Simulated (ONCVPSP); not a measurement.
# Pseudopotential generation for curium: ONCV, PBEsol

Aim: build the potential from the settings below, then test how well it stands in for the atom: other configurations, scattering, ghost states and the plane-wave cutoff that it needs.

Program: ONCVPSP 4.0.1. Reference atom: PBEsol, scalar-relativistic, spherical and spin-unpolarised. All values are calculated.

**1. The design**

The settings as typed:

| Item | Value |
| --- | --- |
| element | curium (Cm, Z = 96) |
| type | optimised norm-conserving Vanderbilt (ONCV) |
| frozen core | [Xe] 4f14 5d10 |
| valence charge | 18 |
| reference configuration | 5f6 6s2 6p6 6d2 7s2 |
| partial waves | 6s+7s: rc 2.15 bohr, ncon 5, nbas 8, qcut 6.1 1/bohr, 2 projectors; 6p: rc 2.85 bohr, ncon 4, nbas 8, qcut 4.4 1/bohr, 2 projectors, debl 3.1 Ha; 6d: rc 4.00 bohr, ncon 3, nbas 8, qcut 4.2 1/bohr, 2 projectors, debl 1 Ha; 5f: rc 1.25 bohr, ncon 5, nbas 10, qcut 13.1 1/bohr, 2 projectors, debl 3.5 Ha |
| local potential | polynomial inside 0.80 bohr (lpopt 5, dvloc0 6 Ha) |
| core correction | not asked for |

The outer shells as boxes (Hund's rule for the drawing; the calculation is spin-unpolarised):

```
[Xe] core
4f [↑↓][↑↓][↑↓][↑↓][↑↓][↑↓][↑↓]
5d [↑↓][↑↓][↑↓][↑↓][↑↓]
5f [↑ ][↑ ][↑ ][↑ ][↑ ][↑ ][  ]
6s [↑↓]
6p [↑↓][↑↓][↑↓]
6d [↑ ][↑ ][  ][  ][  ]
7s [↑↓]
```

The nodes and maxima of the atom's own shells, from an earlier all-electron run, set the scale for the radii.

All-electron outer shells of the reference configuration (PBEsol, scalar-relativistic, ld1.x):

| shell | level (eV) | outermost node (bohr) | outermost maximum (bohr) |
| --- | --- | --- | --- |
| 5d | -125.90 | 0.40 | 0.73 |
| 6s | -59.37 | 0.71 | 1.22 |
| 6p | -28.38 | 0.81 | 1.47 |
| 5f | -10.60 | 0.40 | 0.90 |
| 7s | -4.98 | 1.58 | 3.11 |
| 6d | -2.90 | 0.97 | 2.14 |
| 7p | -1.16 | 2.01 | 4.53 |

**2. Generation**

Contents of Cm.dat:

```
# ATOM AND REFERENCE CONFIGURATION
# atsym  z   nc   nv     iexc    psfile
  Cm 96.00   13    5  -116133      upf
#
#   n    l    f
    1    0    2.00
    2    0    2.00
    2    1    6.00
    3    0    2.00
    3    1    6.00
    3    2   10.00
    4    0    2.00
    4    1    6.00
    4    2   10.00
    4    3   14.00
    5    0    2.00
    5    1    6.00
    5    2   10.00
    5    3    6.00
    6    0    2.00
    6    1    6.00
    6    2    2.00
    7    0    2.00
#
# PSEUDOPOTENTIAL AND OPTIMIZATION
# lmax
    3
#
#   l,   rc,      ep,       ncon, nbas, qcut
    0    2.15    0.00    5    8    6.10
    1    2.85    0.00    4    8    4.40
    2    4.00    0.00    3    8    4.20
    3    1.25    0.00    5   10   13.10
#
# LOCAL POTENTIAL
# lloc, lpopt,  rc(5),   dvloc0
    4    5    0.80    6.00
#
# VANDERBILT-KLEINMAN-BYLANDER PROJECTORs
# l, nproj, debl
    0    2    2.20
    1    2    3.10
    2    2    1.00
    3    2    3.50
#
# MODEL CORE CHARGE
# icmod, fcfact, rcfact
    0    0.00    0.00
#
# LOG DERIVATIVE ANALYSIS
# epsh1, epsh2, depsh
   -4.00    5.00    0.02
#
# OUTPUT GRID
# rlmax, drl
    6.00    0.01
#
# TEST CONFIGURATIONS
# ncnf
    4
# nvcnf
#   n    l    f
    5
    5    3    7.00
    6    0    2.00
    6    1    6.00
    6    2    1.00
    7    0    2.00
#
    5
    5    3    7.00
    6    0    2.00
    6    1    6.00
    6    2    1.00
    7    0    1.00
#
    5
    5    3    7.00
    6    0    2.00
    6    1    6.00
    6    2    1.00
    7    0    0.00
#
    6
    5    3    7.00
    6    0    2.00
    6    1    6.00
    6    2    1.00
    7    0    0.00
    7    1    1.00
#
```

The run is started by

```bash
$ oncvpsp.x < Cm.dat > Cm.out
```

The output, Cm.out (without the consistency checks and plot data):

```text
ONCVPSP  (Optimized Norm-Conservinng Vanderbilt PSeudopotential)
scalar-relativistic version 4.0.1

#   n    l    f        energy (Ha)
    1    0    2.00    -4.7388194E+03
    2    0    2.00    -9.0101459E+02
    2    1    6.00    -7.3597235E+02
    3    0    2.00    -2.3084615E+02
    3    1    6.00    -1.8554296E+02
    3    2   10.00    -1.4902712E+02
    4    0    2.00    -6.0519704E+01
    4    1    6.00    -4.5760912E+01
    4    2   10.00    -3.1878441E+01
    4    3   14.00    -1.7486327E+01
    5    0    2.00    -1.3950987E+01
    5    1    6.00    -9.2822518E+00
    5    2   10.00    -4.6267950E+00
    5    3    6.00    -3.8956505E-01
    6    0    2.00    -2.1819294E+00
    6    1    6.00    -1.0430998E+00
    6    2    2.00    -1.0665895E-01
    7    0    2.00    -1.8302730E-01

Reference configufation results
  iterations    28
  all-electron total energy (Ha)   -3.12180086D+04

Begin loop to  construct optimized pseudo wave functions
and semi-local pseudopoentials for all angular momenta

Calculating optimized projector #   1

 for l=   0

    Fraction of norm inside rc  0.959956
    Optimizing pswf for qcut=   6.10 a_B^-1,  ecut=  18.62 Ha
    Residual kinetic energy error=  3.01D-05 Ha

    Energy error per electron        Cutoff
         Ha          eV             Ha
         0.01000     0.27211       11.88
         0.00100     0.02721       14.93
         0.00010     0.00272       17.24
         0.00001     0.00027       32.15

Calculating optimized projector #   2

 for l=   0

    Fraction of norm inside rc  0.079524
    Optimizing pswf for qcut=   6.10 a_B^-1,  ecut=  18.62 Ha
    Residual kinetic energy error=  1.47D-05 Ha

    Energy error per electron        Cutoff
         Ha          eV             Ha
         0.01000     0.27211        9.85
         0.00100     0.02721       13.64
         0.00010     0.00272       16.47
         0.00001     0.00027       20.42

   Wellstate for l =  1  n =  9
     eigenvalue =   2.0569
     asymptotic potential =   2.5569
     half-point radius =  5.1077

Calculating optimized projector #   1

 for l=   1

    Fraction of norm inside rc  0.968712
    Optimizing pswf for qcut=   4.40 a_B^-1,  ecut=   9.69 Ha
    Residual kinetic energy error=  2.69D-07 Ha

    Energy error per electron        Cutoff
         Ha          eV             Ha
         0.01000     0.27211        4.76
         0.00100     0.02721        6.22
         0.00010     0.00272        7.37
         0.00001     0.00027        8.44

Calculating optimized projector #   2

 for l=   1

    Fraction of norm inside rc  0.178163
    Optimizing pswf for qcut=   4.40 a_B^-1,  ecut=   9.69 Ha
    Residual kinetic energy error=  3.82D-05 Ha

    Energy error per electron        Cutoff
         Ha          eV             Ha
         0.01000     0.27211        4.93
         0.00100     0.02721        5.87
         0.00010     0.00272        7.62
         0.00001     0.00027       28.41

   Wellstate for l =  2  n =  8
     eigenvalue =   0.8933
     asymptotic potential =   1.3933
     half-point radius =  6.4825

Calculating optimized projector #   1

 for l=   2

    Fraction of norm inside rc  0.836878
    Optimizing pswf for qcut=   4.20 a_B^-1,  ecut=   8.84 Ha
    Residual kinetic energy error=  1.04D-08 Ha

    Energy error per electron        Cutoff
         Ha          eV             Ha
         0.01000     0.27211        3.76
         0.00100     0.02721        5.04
         0.00010     0.00272        6.13
         0.00001     0.00027        6.86

Calculating optimized projector #   2

 for l=   2

    Fraction of norm inside rc  0.375793
    Optimizing pswf for qcut=   4.20 a_B^-1,  ecut=   8.84 Ha
    Residual kinetic energy error=  8.27D-08 Ha

    Energy error per electron        Cutoff
         Ha          eV             Ha
         0.01000     0.27211        4.57
         0.00100     0.02721        5.68
         0.00010     0.00272        6.53
         0.00001     0.00027        7.26

   Wellstate for l =  3  n =  7
     eigenvalue =   3.1104
     asymptotic potential =   3.6104
     half-point radius =  3.0745

Calculating optimized projector #   1

 for l=   3

    Fraction of norm inside rc  0.634723
    Optimizing pswf for qcut=  13.10 a_B^-1,  ecut=  85.76 Ha
    Residual kinetic energy error=  8.62D-06 Ha

    Energy error per electron        Cutoff
         Ha          eV             Ha
         0.01000     0.27211       56.70
         0.00100     0.02721       68.22
         0.00010     0.00272       77.15
         0.00001     0.00027       85.84

Calculating optimized projector #   2

 for l=   3

    Fraction of norm inside rc  0.066638
    Optimizing pswf for qcut=  13.10 a_B^-1,  ecut=  85.76 Ha
    Residual kinetic energy error=  1.48D-05 Ha

    Energy error per electron        Cutoff
         Ha          eV             Ha
         0.01000     0.27211       53.52
         0.00100     0.02721       67.36
         0.00010     0.00272       78.09
         0.00001     0.00027       89.19

Construct Vanderbilt / Kleinmman-Bylander projectors

B matrix Hermiticity error, ll=   0
   1   2    2.3972E-04

  Orthonormal projector coefficients  1.8568E+01  1.7210E+00

B matrix Hermiticity error, ll=   1
   1   2    3.2141E-04

  Orthonormal projector coefficients  1.5738E+01  1.0787E+00

B matrix Hermiticity error, ll=   2
   1   2   -5.5066E-05

  Orthonormal projector coefficients  5.2955E+00 -8.0083E-01

B matrix Hermiticity error, ll=   3
   1   2   -7.3539E-04

  Orthonormal projector coefficients  1.4056E+01  2.3644E+00

Pseudoatom total energy  -95.960330

Diagnostic tests using Vanderbilt-Kleinman-Bylander pseudopotentials
  1 or more projectors used as specified by nproj input data

   l    rcore       rmatch      e in        delta e   norm test  slope test

   0   2.1554259   2.2208693  -2.1819294   0.0000014   1.0001749   1.0001656
   0   2.1554259   2.2208693  -0.1830273   0.0000022   1.0000338   1.0000277

   1   2.8552108   2.9419012  -1.0430998   0.0000004   1.0000952   1.0000917
   1   2.8552108   2.9419012   2.0569002   0.0000012   1.0001494   1.0001494

   2   4.0153470   4.1372616  -0.1066589  -0.0000010   1.0000308   1.0000283
   2   4.0153470   4.1372616   0.8933411  -0.0000014   1.0000481   1.0000481

   3   1.2505954   1.2885662  -0.3895650   0.0002079   1.0002397   1.0004401
   3   1.2505954   1.2885662   3.1104349   0.0006297   1.0005671   1.0005671

 Testing for bound ghosts
   n   l    E NL Schr. Eq   E Basis Diag.   E Cutoff

       0                      -25.642598     57.04  WARNING - GHOST(-)
   1   0       -2.181928       -2.181912     57.04
   2   0       -0.183025       -0.162998     57.04

       1                       -8.129200     37.45  WARNING - GHOST(-)
   2   1       -1.043099       -1.043064     37.45

       2                       -5.487946     21.41  WARNING - GHOST(-)
   3   2       -0.106660       -0.106607     21.41

   4   3       -0.389357       -0.384995    390.38

 Testing for highly-localized positive-energy ghosts
       l    <radius>/rc     E Basis Diag.   E Cutoff

       0        0.621916        4.832383     57.04  WARNING - GHOST(+)

Test configuration 0

   n   l     f        eae           eps        diff
   1   0  2.0000-4738.81936928
   2   0  2.0000 -901.01459276
   2   1  6.0000 -735.97235265
   3   0  2.0000 -230.84615149
   3   1  6.0000 -185.54295803
   3   2 10.0000 -149.02712275
   4   0  2.0000  -60.51970444
   4   1  6.0000  -45.76091229
   4   2 10.0000  -31.87844102
   4   3 14.0000  -17.48632652
   5   0  2.0000  -13.95098665
   5   1  6.0000   -9.28225184
   5   2 10.0000   -4.62679497
   5   3  6.0000   -0.38956505   -0.38935712    2.08D-04
   6   0  2.0000   -2.18192940   -2.18192798    1.42D-06
   6   1  6.0000   -1.04309978   -1.04309942    3.57D-07
   6   2  2.0000   -0.10665895   -0.10665993   -9.86D-07
   7   0  2.0000   -0.18302730   -0.18302512    2.18D-06

    Total energies and differences
      AE_ref= -3.12180086D+04  AE_tst= -3.12180086D+04  dif=  0.00D+00
      PS_ref= -9.59603298D+01  PS_tst= -9.59603298D+01  dif= -7.67D-13
      PSP excitation error=  7.67D-13

Test configuration 1

   n   l     f        eae           eps        diff
   1   0  2.0000-4738.63887211
   2   0  2.0000 -900.82468388
   2   1  6.0000 -735.78305226
   3   0  2.0000 -230.64311830
   3   1  6.0000 -185.33992419
   3   2 10.0000 -148.82475548
   4   0  2.0000  -60.31917349
   4   1  6.0000  -45.56095075
   4   2 10.0000  -31.67857939
   4   3 14.0000  -17.28499420
   5   0  2.0000  -13.75540701
   5   1  6.0000   -9.09144653
   5   2 10.0000   -4.44587573
   5   3  7.0000   -0.25019094   -0.24730019    2.89D-03
   6   0  2.0000   -2.06200765   -2.05928524    2.72D-03
   6   1  6.0000   -0.95460792   -0.94817800    6.43D-03
   6   2  1.0000   -0.07467293   -0.07638903   -1.72D-03
   7   0  2.0000   -0.16750580   -0.16692125    5.85D-04

    Total energies and differences
      AE_ref= -3.12180086D+04  AE_tst= -3.12182394D+04  dif= -2.31D-01
      PS_ref= -9.59603298D+01  PS_tst= -9.61863288D+01  dif= -2.26D-01
      PSP excitation error= -4.76D-03

Test configuration 2

   n   l     f        eae           eps        diff
   1   0  2.0000-4738.87672024
   2   0  2.0000 -901.06152345
   2   1  6.0000 -736.01989973
   3   0  2.0000 -230.87962142
   3   1  6.0000 -185.57642766
   3   2 10.0000 -149.06123075
   4   0  2.0000  -60.55577193
   4   1  6.0000  -45.79755183
   4   2 10.0000  -31.91516258
   4   3 14.0000  -17.52154223
   5   0  2.0000  -13.99195052
   5   1  6.0000   -9.32802733
   5   2 10.0000   -4.68248798
   5   3  7.0000   -0.48667516   -0.48438281    2.29D-03
   6   0  2.0000   -2.29928452   -2.29702003    2.26D-03
   6   1  6.0000   -1.19158165   -1.18537940    6.20D-03
   6   2  1.0000   -0.28912143   -0.29129154   -2.17D-03
   7   0  1.0000   -0.36441904   -0.36387400    5.45D-04

    Total energies and differences
      AE_ref= -3.12180086D+04  AE_tst= -3.12179756D+04  dif=  3.31D-02
      PS_ref= -9.59603298D+01  PS_tst= -9.59229195D+01  dif=  3.74D-02
      PSP excitation error= -4.36D-03

Test configuration 3

   n   l     f        eae           eps        diff
   1   0  2.0000-4739.15247856
   2   0  2.0000 -901.33580099
   2   1  6.0000 -736.29419007
   3   0  2.0000 -231.15318463
   3   1  6.0000 -185.84998750
   3   2 10.0000 -149.33477541
   4   0  2.0000  -60.82945318
   4   1  6.0000  -46.07123568
   4   2 10.0000  -32.18882011
   4   3 14.0000  -17.79512761
   5   0  2.0000  -14.26549232
   5   1  6.0000   -9.60163690
   5   2 10.0000   -4.95619547
   5   3  7.0000   -0.75972138   -0.75789598    1.83D-03
   6   0  2.0000   -2.57384479   -2.57192573    1.92D-03
   6   1  6.0000   -1.46419433   -1.45806027    6.13D-03
   6   2  1.0000   -0.53293382   -0.53530136   -2.37D-03

    Total energies and differences
      AE_ref= -3.12180086D+04  AE_tst= -3.12175049D+04  dif=  5.04D-01
      PS_ref= -9.59603298D+01  PS_tst= -9.54524941D+01  dif=  5.08D-01
      PSP excitation error= -4.14D-03

Test configuration 4

   n   l     f        eae           eps        diff
   1   0  2.0000-4738.93358369
   2   0  2.0000 -901.11782570
   2   1  6.0000 -736.07617254
   3   0  2.0000 -230.93569895
   3   1  6.0000 -185.63250094
   3   2 10.0000 -149.11730212
   4   0  2.0000  -60.61200077
   4   1  6.0000  -45.85378710
   4   2 10.0000  -31.97139012
   4   3 14.0000  -17.57773482
   5   0  2.0000  -14.04822885
   5   1  6.0000   -9.38435364
   5   2 10.0000   -4.73890512
   5   3  7.0000   -0.54290493   -0.54015083    2.75D-03
   6   0  2.0000   -2.35670564   -2.35405830    2.65D-03
   6   1  6.0000   -1.24764416   -1.24095664    6.69D-03
   6   2  1.0000   -0.33139936   -0.33333995   -1.94D-03
   7   1  1.0000   -0.23016456   -0.23007663    8.79D-05

    Total energies and differences
      AE_ref= -3.12180086D+04  AE_tst= -3.12178096D+04  dif=  1.99D-01
      PS_ref= -9.59603298D+01  PS_tst= -9.57573549D+01  dif=  2.03D-01
      PSP excitation error= -3.91D-03
```

It took 14 s on 1 thread of Intel Xeon Platinum 8259CL at 2.50GHz, shared host.

Partial waves on a coarse radial grid (AE all-electron, PS pseudo):

| r (bohr) | 6p AE | 6p PS |
| --- | --- | --- |
| 0.200 | 0.2254 | 0.0441 |
| 0.400 | -0.1519 | 0.1668 |
| 0.600 | -0.4784 | 0.3407 |
| 0.800 | -0.0413 | 0.5283 |
| 1.000 | 0.4792 | 0.6925 |
| 1.200 | 0.8015 | 0.8059 |
| 1.400 | 0.9213 | 0.8552 |
| 1.600 | 0.9062 | 0.8418 |
| 1.800 | 0.8193 | 0.7788 |
| 2.000 | 0.7038 | 0.6846 |
| 2.200 | 0.5847 | 0.5780 |
| 2.400 | 0.4749 | 0.4734 |
| 2.600 | 0.3797 | 0.3796 |
| 2.800 | 0.3002 | 0.3002 |
| 3.000 | 0.2353 | 0.2353 |
| 3.200 | 0.1833 | 0.1833 |
| 3.400 | 0.1420 | 0.1420 |
| 3.600 | 0.1096 | 0.1096 |
| 3.800 | 0.0843 | 0.0843 |
| 4.000 | 0.0647 | 0.0646 |
| 4.200 | 0.0495 | 0.0494 |
| 4.400 | 0.0377 | 0.0377 |
| 4.600 | 0.0287 | 0.0287 |
| 4.800 | 0.0218 | 0.0218 |
| 5.000 | 0.0166 | 0.0166 |
| 5.200 | 0.0126 | 0.0126 |

**3. The configuration tests of the same run**

The tests as a table, with energies relative to 5f6 6s2 6p6 6d2 7s2.

```tsv
valence configuration	charge	ΔE all-electron (eV)	error AE − PS (meV)
5f7 6s2 6p6 6d1 7s2	0	-6.279	-130
5f7 6s2 6p6 6d1 7s1	+1	0.899	-119
5f7 6s2 6p6 6d1 7s0	+2	13.706	-113
5f7 6s2 6p6 6d1 7s0 7p1	+1	5.417	-106
```

**4. Scattering by logarithmic derivatives**

Taken from the files of the generation run. The phase is arctan(r·R′/R) of the radial function R, unwrapped, with energies in Ha. A pole is an energy at which the radial function vanishes at the test radius. The pseudo phase is shifted by a multiple of π to meet the all-electron one at the reference energy. Levels narrower than the energy grid can be missing from the poles. The last column is the largest difference on the grid between −0.5 and +0.5 Ha.

| channel | radius (bohr) | reference (Ha) | poles AE | poles PS | window around the reference with phases within 0.05 rad (Ha) | largest difference near zero (rad) |
| --- | --- | --- | --- | --- | --- | --- |
| s | 2.18 | -0.18 | -1.94, 3.98 | -1.94, 3.75 | below 4.3 | 0.000 |
| p | 2.89 | -1.04 | -0.94, 2.15 | -0.94, 2.15 | below 3.5 | 0.033 |
| d | 4.06 | -0.11 | -0.00, 1.34, 3.55 | -0.00, 1.34, 3.52 | below 2.1 | 0.003 |
| f | 1.27 | -0.39 | 1.83 | 1.83 | the whole range | 0.000 |

Phases (rad) along the scan:

| E (Ha) | p AE | p PS | s AE | s PS |
| --- | --- | --- | --- | --- |
| -3.98 | 1.421 | 1.421 | 1.309 | 1.309 |
| -3.50 | 1.407 | 1.407 | 1.256 | 1.256 |
| -3.02 | 1.389 | 1.389 | 1.131 | 1.131 |
| -2.54 | 1.363 | 1.363 | 0.302 | 0.302 |
| -2.06 | 1.320 | 1.320 | -1.491 | -1.491 |
| -1.58 | 1.215 | 1.214 | -1.703 | -1.703 |
| -1.10 | -1.035 | -1.036 | -1.814 | -1.814 |
| -0.62 | -1.798 | -1.799 | -1.940 | -1.940 |
| -0.14 | -2.071 | -2.077 | -2.162 | -2.162 |
| 0.34 | -3.161 | -3.195 | -2.733 | -2.734 |
| 0.82 | -4.314 | -4.321 | -3.764 | -3.766 |
| 1.30 | -4.559 | -4.561 | -4.264 | -4.266 |
| 1.78 | -4.660 | -4.660 | -4.457 | -4.459 |
| 2.26 | -4.726 | -4.726 | -4.555 | -4.558 |
| 2.74 | -4.787 | -4.790 | -4.616 | -4.620 |
| 3.22 | -4.874 | -4.890 | -4.660 | -4.667 |
| 3.70 | -5.095 | -5.313 | -4.694 | -4.707 |
| 4.18 | -6.666 | -7.490 | -4.725 | -4.758 |
| 4.66 | -7.565 | -7.755 | -4.755 | -5.169 |

**5. Convergence and ghost test**

From the same output: the cutoffs (Ha) at which the residual kinetic energy of the hardest occupied pseudo-wave falls to 1 and 0.1 mHa per electron are 68 Ha and 77 Ha.

The program's own ghost test: GHOST(-) flagged for s at -697.8 eV, p at -221.2 eV, d at -149.3 eV; GHOST(+) flagged for s at 131.5 eV.

Cutoff (Ha) at which the first wave of each channel reaches a given error (Ha per electron):

| error | s | p | d | f |
| --- | --- | --- | --- | --- |
| 1.0e-02 | 11.9 | 4.8 | 3.8 | 56.7 |
| 3.2e-03 | 13.5 | 5.5 | 4.5 | 62.8 |
| 1.0e-03 | 14.9 | 6.2 | 5.0 | 68.2 |
| 3.2e-04 | 16.1 | 6.8 | 5.6 | 73.0 |
| 1.0e-04 | 17.2 | 7.4 | 6.1 | 77.2 |
| 3.2e-05 | 19.5 | 8.0 | 6.5 | 81.1 |
| 1.0e-05 | 32.2 | 8.4 | 6.9 | 85.8 |

**6. Results**

| quantity | value |
| --- | --- |
| cutoffs for 1 and 0.1 mHa per electron, occupied waves | 68 Ha and 77 Ha |
| bound ghosts | s at -697.77 eV, p at -221.21 eV, d at -149.33 eV |
| GHOST(+) flags | s at 131 eV |
| largest test error (AE − PS) | -130 meV, for 5f7 6s2 6p6 6d1 7s2 |
| largest phase difference near zero energy, channels read | 0.033 rad |

It has a bound ghost (s, p, d), a state that the atom doesn't have, and that rules the file out. By total energies transferability is poor: the largest error is 130 meV on 6.3 eV, for 5f7 6s2 6p6 6d1 7s2. It counts as very hard, with 68 Ha needed at the looser tolerance. At the looser tolerance the 5f wave is the slowest; 6s needs 15 Ha. Near zero energy the largest phase difference among the channels read is 0.03 rad, in the p channel. The program also flags highly localised states, GHOST(+) (s). All of this concerns the isolated atom, not yet a solid.
